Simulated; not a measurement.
# Al4CuP4: the cost of one run

Computed with an electronic-structure code (DFT PBE+D3(BJ), scalar-relativistic, plane waves, PAW, unless a step's input says otherwise).

4 further runs of the same task are left out: 1 that didn't finish, 3 set aside as unsound or not needed.

## (1) The system as given

Symmetry: P3m1, No. 156, trigonal system. Conventional cell: a = 3.926 Å, b = 3.926 Å, c = 28.000 Å, α = 90.00°, β = 90.00°, γ = 120.00°. Al (site symmetry 3m) is surrounded by 3 P at 2.27 Å. P (site symmetry 3m) is surrounded by 3 Al at 2.27 Å.

Structure file:

```
CELL_PARAMETERS angstrom
3.92631 0.00000 0.00000
-1.96315 3.40028 0.00000
0.00000 0.00000 28.00000
ATOMIC_POSITIONS crystal
Al 0.33333 0.66667 0.50016
P 0.66667 0.33333 0.49984
```

This sheet was relaxed beforehand with the same method; its gap on the mesh is 2.39 eV.

## (5) The grid

Atoms count from 1 in the order of the input.

Cu is moved over the surface cell at a fixed height above a rigid substrate; the origin of the map has the adsorbate above Al1; the height is held at 2.50 Å.

- position of Cu9 along the first surface vector, from above Al1: 6 values from 0.000 to 0.833, periodic
- position of Cu9 along the second surface vector, from above Al1: 6 values from 0.000 to 0.833, periodic

Nothing else is relaxed. Points are written as (first, second).

The two vectors of the plane (Å): (3.926, 0.000, 0.000); (-1.963, 3.400, 0.000).

(The set-up runs are not shown.)

## (6) Point (0/6, 0/6) of the map's two axes

Contents of input.yaml:

```yaml
crystal:
  lattice:
    - [7.8526127485, -1.0e-10, 0.0]
    - [-3.9263063742, 6.8005621263, 0.0]
    - [0.0, 0.0, 17.3087552353]
  atoms:
    - { symbol: Al, position: [0.1666666667, 0.3333333333, 0.2316027456] }
    - { symbol: Al, position: [0.1666666667, 0.8333333333, 0.2316027456] }
    - { symbol: Al, position: [0.6666666667, 0.3333333333, 0.2316027456] }
    - { symbol: Al, position: [0.6666666667, 0.8333333333, 0.2316027456] }
    - { symbol: P, position: [0.3333333333, 0.1666666667, 0.2310969186] }
    - { symbol: P, position: [0.3333333333, 0.6666666667, 0.2310969186] }
    - { symbol: P, position: [0.8333333333, 0.1666666667, 0.2310969186] }
    - { symbol: P, position: [0.8333333333, 0.6666666667, 0.2310969186] }
    - { symbol: Cu, position: [0.1666666667, 0.3333333333, 0.3760383197], spin: 1.0 }
basis:
  ecutwfc: 420
kpoints:
  mp_grid: { grid: [6, 6, 1] }
hamiltonian:
  xc: pbe
  pseudopotentials: { kind: paw, paw: { folder: soft_1 } }
  dispersion: d3bj
scf:
  occupations: { method: gaussian, width: 0.05 }
output:
  forces: true
  eigenvalues: true
  populations: true
magnetization:
  spin_polarized: true
efield:
  axis: 3
  dipole_correction: true
  ramp_width: 0.04
```

Started as:

```console
> dft run input.yaml --threads 1 --pin off --max-ram 3072MiB --backend cpu --events-out ev --progress --plain --runs-dir out
```

**Question.** How long does this run take on 1 thread of Intel Xeon 6975P-C (Granite Rapids), shared host, and how much memory does it need?

About 41 s, with a peak of 1.1 GiB.
